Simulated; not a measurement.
# HfBe: the cost of one run

Program: an electronic-structure code. Level of theory: DFT PBE, scalar-relativistic, plane waves, PAW. These are calculated values, not measurements.

2 further runs of the same task are left out: 1 that didn't finish, 1 set aside as unsound or not needed. Runs told in other sessions of the task aren't counted.

**1. The starting structure**

It takes space group I4/mmm (No. 139, tetragonal). The conventional cell has a = 3.513 Å, b = 3.513 Å, c = 4.569 Å, α = 90.00°, β = 90.00°, γ = 90.00°. Around Hf (site symmetry 4/mmm) lie 6 Be at 2.28 to 2.48 Å. Be (site symmetry 4/mmm) has 6 Hf at 2.28 to 2.48 Å in its first shell of neighbours.

As a file:

```
CELL_PARAMETERS angstrom
-1.75668 1.75668 2.28441
1.75668 -1.75668 2.28441
1.75668 1.75668 -2.28441
ATOMIC_POSITIONS crystal
Hf 0.00000 0.00000 0.00000
Be 0.50000 0.50000 0.00000
```

The cell is invented: species swapped into a database cell of FeO (I4/mmm, No. 139), with Hf on the Fe sites and Be on the O sites. Lengths come from tabulated atomic sizes and are only a guess.

**2. A first look at the guess**

File input.yaml:

```yaml
crystal:
  lattice:
    - [-1.75668427, 1.75668427, 2.28441085]
    - [1.75668427, -1.75668427, 2.28441085]
    - [1.75668427, 1.75668427, -2.28441085]
  atoms:
    - { symbol: Hf, position: [0.0, 0.0, 0.0] }
    - { symbol: Be, position: [0.5, 0.5, 0.0] }
basis:
  ecutwfc: 420
kpoints:
  mp_grid: { grid: [8, 8, 8] }
hamiltonian:
  xc: pbe
scf:
  occupations: { method: gaussian, width: 0.1 }
  lower_state_search: "off"
output:
  forces: true
  stress: true
  eigenvalues: true
```

On the command line:

```
$ dft run input.yaml --threads 1 --pin off --max-ram 2560MiB --backend cpu --events-out ev --progress --plain --runs-dir out
```

Q: Estimate wall time and peak memory on 1 thread of AMD EPYC 7B13 (Zen 3), shared host.

About 1.4 s, with a peak of 0.38 GiB.
